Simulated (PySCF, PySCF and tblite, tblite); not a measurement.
# C₈H₁₂: conformers and averaged spectra

Which conformers does C₈H₁₂ (`C#CC1CCCCC1`) populate, and what do their averaged NMR parameters look like?

Programs: PySCF 2.14.0 with density-fitted response routines of our own, and tblite 0.8.0. All values are computed, except where a source is named. Atoms count from 0 throughout.

## 1. The starting structure

20 atoms, charge 0, multiplicity 1; geometry from: MMFF94s geometry.

Bonds of the start (Å): C0–C1 1.22, C0–H8 1.06, C1–C2 1.46, C2–C3 1.53, C2–C7 1.54, C2–H9 1.10, C3–C4 1.52, C3–H10 1.11, C3–H11 1.10, C4–C5 1.52, C4–H12 1.10, C4–H13 1.11, C5–C6 1.53, C5–H14 1.10, C5–H15 1.09, C6–C7 1.53, C6–H16 1.10, C6–H17 1.09, C7–H18 1.10, C7–H19 1.09.

## 2. GFN2-xTB relaxation, conformer 1

What the job is given:

```
{"job": {"xc": "GFN2-xTB", "basis": "xTB", "kind": "relax"}, "charge": 0, "multiplicity": 1}
C      3.436000    -0.858000     0.501300
C      2.333600    -0.501600     0.125500
C      1.011100    -0.079700    -0.316100
C      0.025500    -1.253000    -0.321700
C     -1.383700    -0.834400    -0.711100
C     -1.900600     0.310200     0.148600
C     -0.929900     1.495600     0.147900
C      0.485100     1.073300     0.562800
H      4.398600    -1.168000     0.829200
H      1.087400     0.291100    -1.345800
H     -0.011800    -1.717100     0.684400
H      0.374700    -2.046000    -0.995600
H     -2.068600    -1.686400    -0.632100
H     -1.375800    -0.520000    -1.772500
H     -2.037900    -0.038100     1.181000
H     -2.880400     0.637900    -0.197000
H     -1.294000     2.268900     0.840700
H     -0.903100     1.935400    -0.849000
H      0.472300     0.765800     1.619400
H      1.156400     1.934800     0.497000
```

Command:

```
> OMP_NUM_THREADS=1 python ens_run.py task.json out
```

The driver reads the study from task.json and runs its stages one after another.

The log of the run:

```text
step      E/eV     max force
  0    -631.19840    1.998
  1    -631.14456    5.137
  2    -631.23962    0.465
  3    -631.24436    0.243
  4    -631.25193    0.282
  5    -631.25727    0.260
  6    -631.25979    0.135
  7    -631.26138    0.117
  8    -631.26280    0.111
  9    -631.26422    0.126
 10    -631.26537    0.089
 11    -631.26635    0.080
 12    -631.26741    0.117
 13    -631.26867    0.134
 14    -631.26994    0.100
 15    -631.27087    0.054
 16    -631.27143    0.050
 17    -631.27180    0.053
 18    -631.27206    0.042
 19    -631.27221    0.023
 20    -631.27221    0.023
 21    -631.27227    0.019
 22    -631.27236    0.047
 23    -631.27236    0.098
 24    -631.27241    0.019
 25    -631.27245    0.026
 26    -631.27250    0.041
 27    -631.27253    0.024
 28    -631.27257    0.013
 29    -631.27260    0.026
 30    -631.27263    0.032
 31    -631.27266    0.020
 32    -631.27269    0.011
 33    -631.27272    0.021
 34    -631.27274    0.025
 35    -631.27276    0.015
 36    -631.27277    0.009
 37    -631.27278    0.014
 38    -631.27279    0.017
 39    -631.27280    0.011
 40    -631.27281    0.007
 41    -631.27282    0.010
 42    -631.27282    0.011
 43    -631.27283    0.007
 44    -631.27283    0.004
 45    -631.27283    0.009
 46    -631.27284    0.011
 47    -631.27284    0.006
 48    -631.27285    0.004
```

Hardware: 1 thread of Arm Neoverse V1, shared host.

Gain 0.074 eV; displacement 0.05 Å root mean square.

**GFN2-xTB relaxation, conformer 2**

What the job is given:

```
{"job": {"xc": "GFN2-xTB", "basis": "xTB", "kind": "relax"}, "charge": 0, "multiplicity": 1}
C      2.939800    -0.380900     0.781200
C      2.020600    -0.072500     0.043400
C      0.923000     0.291300    -0.844700
C      0.024800    -0.910200    -1.168600
C     -0.854900    -1.336300     0.027000
C     -1.678000    -0.164700     0.550700
C     -0.787800     1.028400     0.909200
C      0.097400     1.456200    -0.258900
H      3.739500    -0.648500     1.430500
H      1.356300     0.638000    -1.785700
H      0.633500    -1.773800    -1.478900
H     -0.629700    -0.670000    -2.005600
H     -0.234400    -1.740400     0.834000
H     -1.523500    -2.140800    -0.296900
H     -2.242900    -0.473700     1.437600
H     -2.408700     0.143700    -0.190700
H     -0.158800     0.770700     1.777100
H     -1.418000     1.862600     1.223100
H      0.747800     2.274100     0.059200
H     -0.551000     1.857600    -1.046100
```

The log of the run:

```text
step      E/eV     max force
  0    -631.17616    2.042
  1    -631.11922    5.120
  2    -631.21641    0.319
  3    -631.22142    0.230
  4    -631.23421    0.252
  5    -631.23785    0.195
  6    -631.24089    0.101
  7    -631.24220    0.104
  8    -631.24442    0.137
  9    -631.24634    0.135
 10    -631.24823    0.119
 11    -631.25003    0.121
 12    -631.25231    0.150
 13    -631.25477    0.167
 14    -631.25664    0.118
 15    -631.25765    0.072
 16    -631.25833    0.074
 17    -631.25905    0.091
 18    -631.25983    0.088
 19    -631.26055    0.078
 20    -631.26127    0.069
 21    -631.26207    0.086
 22    -631.26282    0.091
 23    -631.26329    0.051
 24    -631.26352    0.031
 25    -631.26352    0.031
 26    -631.26362    0.026
 27    -631.26394    0.163
 28    -631.26392    0.216
 29    -631.26418    0.039
 30    -631.26429    0.028
 31    -631.26462    0.108
 32    -631.26482    0.091
 33    -631.26500    0.045
 34    -631.26520    0.048
 35    -631.26553    0.122
 36    -631.26592    0.145
 37    -631.26626    0.094
 38    -631.26648    0.032
 39    -631.26666    0.067
 40    -631.26684    0.097
 41    -631.26701    0.083
 42    -631.26715    0.035
 43    -631.26727    0.046
 44    -631.26742    0.084
 45    -631.26761    0.093
 46    -631.26781    0.069
 47    -631.26800    0.032
 48    -631.26818    0.064
 49    -631.26835    0.090
 50    -631.26853    0.076
 51    -631.26868    0.029
 52    -631.26879    0.023
 53    -631.26888    0.048
 54    -631.26895    0.046
 55    -631.26900    0.022
 56    -631.26904    0.015
 57    -631.26907    0.031
 58    -631.26910    0.034
 59    -631.26913    0.020
 60    -631.26915    0.010
 61    -631.26916    0.012
 62    -631.26917    0.016
 63    -631.26917    0.010
 64    -631.26918    0.004
 65    -631.26918    0.004
```

Hardware: 1 thread of Arm Neoverse V1, shared host.

Gain 0.093 eV; displacement 0.11 Å root mean square.

## 3. DFT optimisation, start 1: PBE0-D3(BJ)/def2-SVP

What the job is given:

```
{"job": {"kind": "geom", "xc": "PBE0", "basis": "def2-SVP", "d3": "d3bj", "grid": 1, "maxiter": 40}, "charge": 0, "multiplicity": 1}
C      3.393845    -0.842770     0.483132
C      2.314747    -0.490556     0.104386
C      0.992602    -0.072502    -0.323112
C      0.021356    -1.259414    -0.290411
C     -1.372578    -0.819416    -0.726940
C     -1.884117     0.305286     0.168555
C     -0.921895     1.489128     0.135767
C      0.473482     1.057153     0.575500
H      4.344891    -1.148109     0.803298
H      1.064132     0.298610    -1.353721
H     -0.020319    -1.658115     0.726150
H      0.388803    -2.052556    -0.945674
H     -2.056792    -1.669733    -0.685748
H     -1.336491    -0.470222    -1.762196
H     -1.972494    -0.060652     1.194422
H     -2.876250     0.622051    -0.160422
H     -1.284811     2.283711     0.791320
H     -0.875341     1.890226    -0.880024
H      0.440550     0.703912     1.609036
H      1.161531     1.904647     0.533645
```

The log of the run:

```text
step      E/eV     max force
  0     -8474.44847   1.2821
  1     -8474.51716   0.1693
  2     -8474.51836   0.0285
  3     -8474.51848   0.0161
```

Wall time 52 s (1 thread of Arm Neoverse V1, shared host); peak memory 0.76 GiB.

Relaxing gained 0.070 eV and moved the atoms by 0.04 Å on average (rms).

## 4. DFT optimisation, start 2: PBE0-D3(BJ)/def2-SVP

What the job is given:

```
{"job": {"kind": "geom", "xc": "PBE0", "basis": "def2-SVP", "d3": "d3bj", "grid": 1, "maxiter": 40}, "charge": 0, "multiplicity": 1}
C      2.778447    -0.405714     0.863803
C      1.933763    -0.084662     0.079186
C      0.902672     0.303176    -0.866936
C     -0.003027    -0.891412    -1.197361
C     -0.796950    -1.326829     0.030218
C     -1.631400    -0.167686     0.566552
C     -0.730186     1.012495     0.916549
C      0.063869     1.460236    -0.306471
H      3.524537    -0.685516     1.546147
H      1.403002     0.636947    -1.785728
H      0.604602    -1.722536    -1.562459
H     -0.692324    -0.599809    -1.993895
H     -0.102540    -1.661055     0.804352
H     -1.445285    -2.166921    -0.228719
H     -2.186124    -0.486710     1.451354
H     -2.357734     0.139992    -0.190482
H     -0.034602     0.715236     1.704594
H     -1.330712     1.844480     1.291122
H      0.718889     2.293323    -0.041549
H     -0.624045     1.803646    -1.083314
```

The log of the run:

```text
step      E/eV     max force
  0     -8474.44886   1.2770
  1     -8474.51831   0.1898
  2     -8474.51941   0.0594
  3     -8474.51948   0.0334
  4     -8474.51963   0.0032
```

It took 65 s on 1 thread of Arm Neoverse V1, shared host; peak memory 0.78 GiB.

The energy fell by 0.071 eV, and the atoms moved 0.05 Å (root mean square).

## 5. Shieldings, conformer 1: PBE0/pcSseg-1 in chloroform

What the job is given:

```
{"job": {"xc": "PBE0", "basis": "pcSseg-1", "solvent": "chloroform", "kind": "nmr", "pop": true}, "charge": 0, "multiplicity": 1}
C      3.442526    -0.844792     0.465775
C      2.336763    -0.498081     0.112016
C      0.997086    -0.085042    -0.293741
C      0.013064    -1.265804    -0.291491
C     -1.382332    -0.827163    -0.719102
C     -1.901282     0.318131     0.143771
C     -0.928670     1.492648     0.148074
C      0.468637     1.064129     0.579555
H      4.423935    -1.151088     0.776042
H      1.067216     0.289844    -1.333238
H     -0.021574    -1.687586     0.728142
H      0.392687    -2.064095    -0.947919
H     -2.073350    -1.684451    -0.678933
H     -1.353315    -0.502845    -1.775289
H     -2.038000    -0.042376     1.179592
H     -2.894675     0.642915    -0.205577
H     -1.295254     2.294831     0.808498
H     -0.878240     1.926848    -0.867059
H      0.449558     0.722837     1.629274
H      1.170070     1.911819     0.538574
```

The log of the run:

```text
coarse grid: 16128 points
cycle   1  E = -311.4960253311  dE =  8.900e-01  |g| = 4.308e-01  |ddm| = 4.062e+00
cycle   2  E = -311.4977885035  dE = -1.763e-03  |g| = 4.369e-01  |ddm| = 9.149e-01
cycle   3  E = -311.5470166409  dE = -4.923e-02  |g| = 5.705e-02  |ddm| = 4.273e-01
cycle   4  E = -311.5476898656  dE = -6.732e-04  |g| = 1.921e-02  |ddm| = 7.689e-02
cycle   5  E = -311.5477833695  dE = -9.350e-05  |g| = 4.054e-03  |ddm| = 2.341e-02
cycle   6  E = -311.5477870999  dE = -3.730e-06  |g| = 1.156e-03  |ddm| = 4.243e-03
final grid: 154128 points
cycle   7  E = -311.5994362660  dE = -5.255e-05  |g| = 8.273e-03  |ddm| = 6.424e-02
cycle   8  E = -311.5994222720  dE =  1.399e-05  |g| = 1.117e-02  |ddm| = 1.749e-02
cycle   9  E = -311.5994536745  dE = -3.140e-05  |g| = 2.163e-03  |ddm| = 9.864e-03
cycle  10  E = -311.5994547672  dE = -1.093e-06  |g| = 4.891e-04  |ddm| = 1.815e-03
cycle  11  E = -311.5994548227  dE = -5.554e-08  |g| = 1.007e-04  |ddm| = 5.387e-04
cycle  12  E = -311.5994548251  dE = -2.433e-09  |g| = 2.566e-05  |ddm| = 1.283e-04
cycle  13  E = -311.5994548253  dE = -1.638e-10  |g| = 4.147e-06  |ddm| = 3.019e-05
converged SCF energy = -311.5994548253

GIAO shielding tensors (ppm)
atom      isotropic    diamagn.    paramagn.     s11        s22        s33       span
  0 C      110.793     258.666    -147.873     41.097     42.474    248.809    207.711
  1 C       90.491     256.415    -165.924    -18.264     -9.355    299.093    317.357
  2 C      154.461     246.471     -92.010    147.194    150.523    165.667     18.473
  3 C      149.491     245.788     -96.297    141.507    147.039    159.926     18.419
  4 C      156.705     245.473     -88.768    153.621    157.696    158.798      5.177
  5 C      157.062     245.989     -88.927    152.583    157.450    161.152      8.568
  6 C      156.701     245.470     -88.770    153.629    157.693    158.780      5.151
  7 C      149.464     245.795     -96.331    141.472    146.984    159.936     18.464
  8 H       29.101      33.064      -3.963     23.874     23.899     39.531     15.657
  9 H       29.192      28.977       0.215     24.865     29.200     33.511      8.646
 10 H       30.089      30.063       0.026     26.507     29.270     34.490      7.982
 11 H       29.450      29.315       0.135     24.497     28.662     35.190     10.694
 12 H       29.633      28.420       1.212     24.608     27.494     36.796     12.188
 13 H       30.093      29.436       0.657     26.219     28.177     35.884      9.665
 14 H       30.158      29.441       0.717     26.666     27.925     35.884      9.218
 15 H       29.745      28.143       1.602     24.936     27.376     36.924     11.988
 16 H       29.633      28.421       1.212     24.607     27.495     36.796     12.189
 17 H       30.093      29.437       0.656     26.219     28.178     35.883      9.664
 18 H       30.088      30.066       0.021     26.508     29.270     34.485      7.978
 19 H       29.449      29.320       0.129     24.497     28.664     35.186     10.689
```

It took 29 s on 1 thread of Arm Neoverse V1, shared host; peak memory 1.1 GiB.

In short: HOMO -7.68 eV, LUMO 1.24 eV; dipole 1.19 D.

## 6. Single-point energy, conformer 1: CAM-B3LYP/def2-SVPD in chloroform

Changed since step 5:

```diff
@@ -1,2 +1,2 @@
-{"job": {"xc": "PBE0", "basis": "pcSseg-1", "solvent": "chloroform", "kind": "nmr", "pop": true}, "charge": 0, "multiplicity": 1}
+{"job": {"xc": "CAM-B3LYP", "basis": "def2-SVPD", "solvent": "chloroform", "kind": "sp"}, "charge": 0, "multiplicity": 1}
 C      3.442526    -0.844792     0.465775
```

The log of the run:

```text
coarse grid: 16128 points
cycle   1  E = -311.5202454764  dE =  1.083e+00  |g| = 3.365e-01  |ddm| = 1.295e+01
cycle   2  E = -311.5405439506  dE = -2.030e-02  |g| = 2.312e-01  |ddm| = 1.960e+00
cycle   3  E = -311.5537284277  dE = -1.318e-02  |g| = 4.959e-02  |ddm| = 6.332e-01
cycle   4  E = -311.5541686618  dE = -4.402e-04  |g| = 2.851e-02  |ddm| = 2.536e-01
cycle   5  E = -311.5543596692  dE = -1.910e-04  |g| = 7.231e-03  |ddm| = 1.037e-01
cycle   6  E = -311.5543717960  dE = -1.213e-05  |g| = 1.549e-03  |ddm| = 1.739e-02
cycle   7  E = -311.5543724414  dE = -6.454e-07  |g| = 2.453e-04  |ddm| = 4.978e-03
final grid: 154128 points
cycle   8  E = -311.6240741083  dE = -5.046e-05  |g| = 3.122e-03  |ddm| = 1.768e-01
cycle   9  E = -311.6240747835  dE = -6.752e-07  |g| = 2.847e-03  |ddm| = 1.721e-02
cycle  10  E = -311.6240768441  dE = -2.061e-06  |g| = 3.476e-04  |ddm| = 6.802e-03
cycle  11  E = -311.6240768622  dE = -1.817e-08  |g| = 2.417e-04  |ddm| = 1.588e-03
cycle  12  E = -311.6240768756  dE = -1.338e-08  |g| = 6.776e-05  |ddm| = 5.468e-04
cycle  13  E = -311.6240768768  dE = -1.130e-09  |g| = 8.153e-06  |ddm| = 2.054e-04
cycle  14  E = -311.6240768768  dE = -2.296e-11  |g| = 2.048e-06  |ddm| = 3.700e-05
converged SCF energy = -311.6240768768
```

It took 27 s on 1 thread of Arm Neoverse V1, shared host; peak memory 1.2 GiB.

This run: HOMO -9.02 eV, LUMO 1.46 eV; dipole 1.22 D.

## 7. Shieldings, conformer 2: PBE0/pcSseg-1 in chloroform

What the job is given:

```
{"job": {"xc": "PBE0", "basis": "pcSseg-1", "solvent": "chloroform", "kind": "nmr", "pop": false}, "charge": 0, "multiplicity": 1}
C      2.852618    -0.403047     0.849413
C      1.978355    -0.083655     0.073253
C      0.911520     0.297543    -0.852799
C      0.003442    -0.900352    -1.185033
C     -0.826996    -1.331726     0.017839
C     -1.644345    -0.171326     0.577708
C     -0.759690     1.026075     0.911291
C      0.070383     1.458380    -0.291474
H      3.633439    -0.682956     1.531526
H      1.397672     0.636606    -1.784320
H      0.612207    -1.737128    -1.561074
H     -0.667062    -0.595925    -2.007836
H     -0.150414    -1.715532     0.801475
H     -1.487185    -2.168241    -0.262616
H     -2.204856    -0.493507     1.470113
H     -2.400101     0.133514    -0.169652
H     -0.079710     0.760243     1.739575
H     -1.371930     1.870220     1.267484
H      0.726853     2.303082    -0.031285
H     -0.599347     1.808413    -1.096625
```

The log of the run:

```text
coarse grid: 16128 points
cycle   1  E = -311.4936698401  dE =  8.879e-01  |g| = 4.362e-01  |ddm| = 4.017e+00
cycle   2  E = -311.4920119059  dE =  1.658e-03  |g| = 4.568e-01  |ddm| = 8.887e-01
cycle   3  E = -311.5457855324  dE = -5.377e-02  |g| = 6.139e-02  |ddm| = 4.899e-01
cycle   4  E = -311.5464566591  dE = -6.711e-04  |g| = 2.771e-02  |ddm| = 8.951e-02
cycle   5  E = -311.5465898441  dE = -1.332e-04  |g| = 1.562e-02  |ddm| = 3.112e-02
cycle   6  E = -311.5466486068  dE = -5.876e-05  |g| = 2.901e-03  |ddm| = 1.154e-02
cycle   7  E = -311.5466507322  dE = -2.125e-06  |g| = 3.076e-04  |ddm| = 2.952e-03
final grid: 154128 points
cycle   8  E = -311.5987261311  dE = -4.930e-05  |g| = 8.308e-03  |ddm| = 4.959e-02
cycle   9  E = -311.5987155374  dE =  1.059e-05  |g| = 1.064e-02  |ddm| = 1.869e-02
cycle  10  E = -311.5987439041  dE = -2.837e-05  |g| = 1.735e-03  |ddm| = 1.116e-02
cycle  11  E = -311.5987445632  dE = -6.590e-07  |g| = 5.519e-04  |ddm| = 1.543e-03
cycle  12  E = -311.5987446361  dE = -7.289e-08  |g| = 9.357e-05  |ddm| = 4.857e-04
cycle  13  E = -311.5987446382  dE = -2.107e-09  |g| = 2.478e-05  |ddm| = 1.145e-04
cycle  14  E = -311.5987446383  dE = -1.597e-10  |g| = 2.694e-06  |ddm| = 3.356e-05
converged SCF energy = -311.5987446383

GIAO shielding tensors (ppm)
atom      isotropic    diamagn.    paramagn.     s11        s22        s33       span
  0 C      108.609     258.545    -149.936     35.272     39.858    250.696    215.423
  1 C       91.404     265.265    -173.862    -16.962     -3.394    294.566    311.527
  2 C      156.409     243.054     -86.646    147.096    153.493    168.637     21.542
  3 C      151.280     245.983     -94.702    143.799    150.776    159.265     15.466
  4 C      160.782     245.892     -85.110    154.228    160.998    167.121     12.893
  5 C      156.239     245.909     -89.669    152.179    157.460    159.079      6.900
  6 C      160.784     245.891     -85.107    154.230    161.015    167.106     12.876
  7 C      151.281     245.983     -94.702    143.820    150.768    159.253     15.433
  8 H       29.032      33.290      -4.258     23.680     23.745     39.671     15.991
  9 H       28.566      27.922       0.644     24.057     26.513     35.129     11.073
 10 H       29.591      29.114       0.477     25.235     27.590     35.948     10.713
 11 H       29.886      30.184      -0.298     26.281     27.559     35.818      9.536
 12 H       29.541      29.948      -0.407     25.982     28.496     34.145      8.163
 13 H       29.871      28.786       1.085     24.801     27.525     37.286     12.485
 14 H       29.660      28.766       0.893     24.983     27.305     36.692     11.709
 15 H       30.143      29.625       0.518     26.205     28.077     36.149      9.944
 16 H       29.541      29.946      -0.405     25.983     28.496     34.145      8.162
 17 H       29.871      28.785       1.086     24.802     27.524     37.287     12.486
 18 H       29.591      29.113       0.478     25.234     27.590     35.949     10.715
 19 H       29.886      30.184      -0.297     26.283     27.559     35.817      9.534
```

Run time: 28 s. Hardware: 1 thread of Arm Neoverse V1, shared host; peak memory 1.1 GiB.

This run: HOMO -7.64 eV, LUMO 1.05 eV; dipole 0.96 D.

## 8. Single-point energy, conformer 2: CAM-B3LYP/def2-SVPD in chloroform

Changed since step 7:

```diff
@@ -1,2 +1,2 @@
-{"job": {"xc": "PBE0", "basis": "pcSseg-1", "solvent": "chloroform", "kind": "nmr", "pop": false}, "charge": 0, "multiplicity": 1}
+{"job": {"xc": "CAM-B3LYP", "basis": "def2-SVPD", "solvent": "chloroform", "kind": "sp"}, "charge": 0, "multiplicity": 1}
 C      2.852618    -0.403047     0.849413
```

The log of the run:

```text
coarse grid: 16128 points
cycle   1  E = -311.5174488695  dE =  1.080e+00  |g| = 3.417e-01  |ddm| = 1.195e+01
cycle   2  E = -311.5371716506  dE = -1.972e-02  |g| = 2.424e-01  |ddm| = 1.876e+00
cycle   3  E = -311.5518942844  dE = -1.472e-02  |g| = 4.587e-02  |ddm| = 6.454e-01
cycle   4  E = -311.5523643621  dE = -4.701e-04  |g| = 1.887e-02  |ddm| = 2.046e-01
cycle   5  E = -311.5524437883  dE = -7.943e-05  |g| = 7.308e-03  |ddm| = 8.315e-02
cycle   6  E = -311.5524557612  dE = -1.197e-05  |g| = 1.721e-03  |ddm| = 1.645e-02
cycle   7  E = -311.5524565221  dE = -7.610e-07  |g| = 2.502e-04  |ddm| = 4.685e-03
final grid: 154128 points
cycle   8  E = -311.6225556013  dE = -4.819e-05  |g| = 3.248e-03  |ddm| = 1.439e-01
cycle   9  E = -311.6225561927  dE = -5.913e-07  |g| = 3.030e-03  |ddm| = 1.566e-02
cycle  10  E = -311.6225585119  dE = -2.319e-06  |g| = 3.871e-04  |ddm| = 5.667e-03
cycle  11  E = -311.6225585309  dE = -1.893e-08  |g| = 2.865e-04  |ddm| = 1.503e-03
cycle  12  E = -311.6225585500  dE = -1.914e-08  |g| = 6.057e-05  |ddm| = 6.051e-04
cycle  13  E = -311.6225585509  dE = -9.344e-10  |g| = 8.207e-06  |ddm| = 2.221e-04
converged SCF energy = -311.6225585509
```

It took 25 s on 1 thread of Arm Neoverse V1, shared host; peak memory 1.2 GiB.

Key values: HOMO -8.98 eV, LUMO 1.42 eV; dipole 1.00 D.

[end of part 1 of 2]
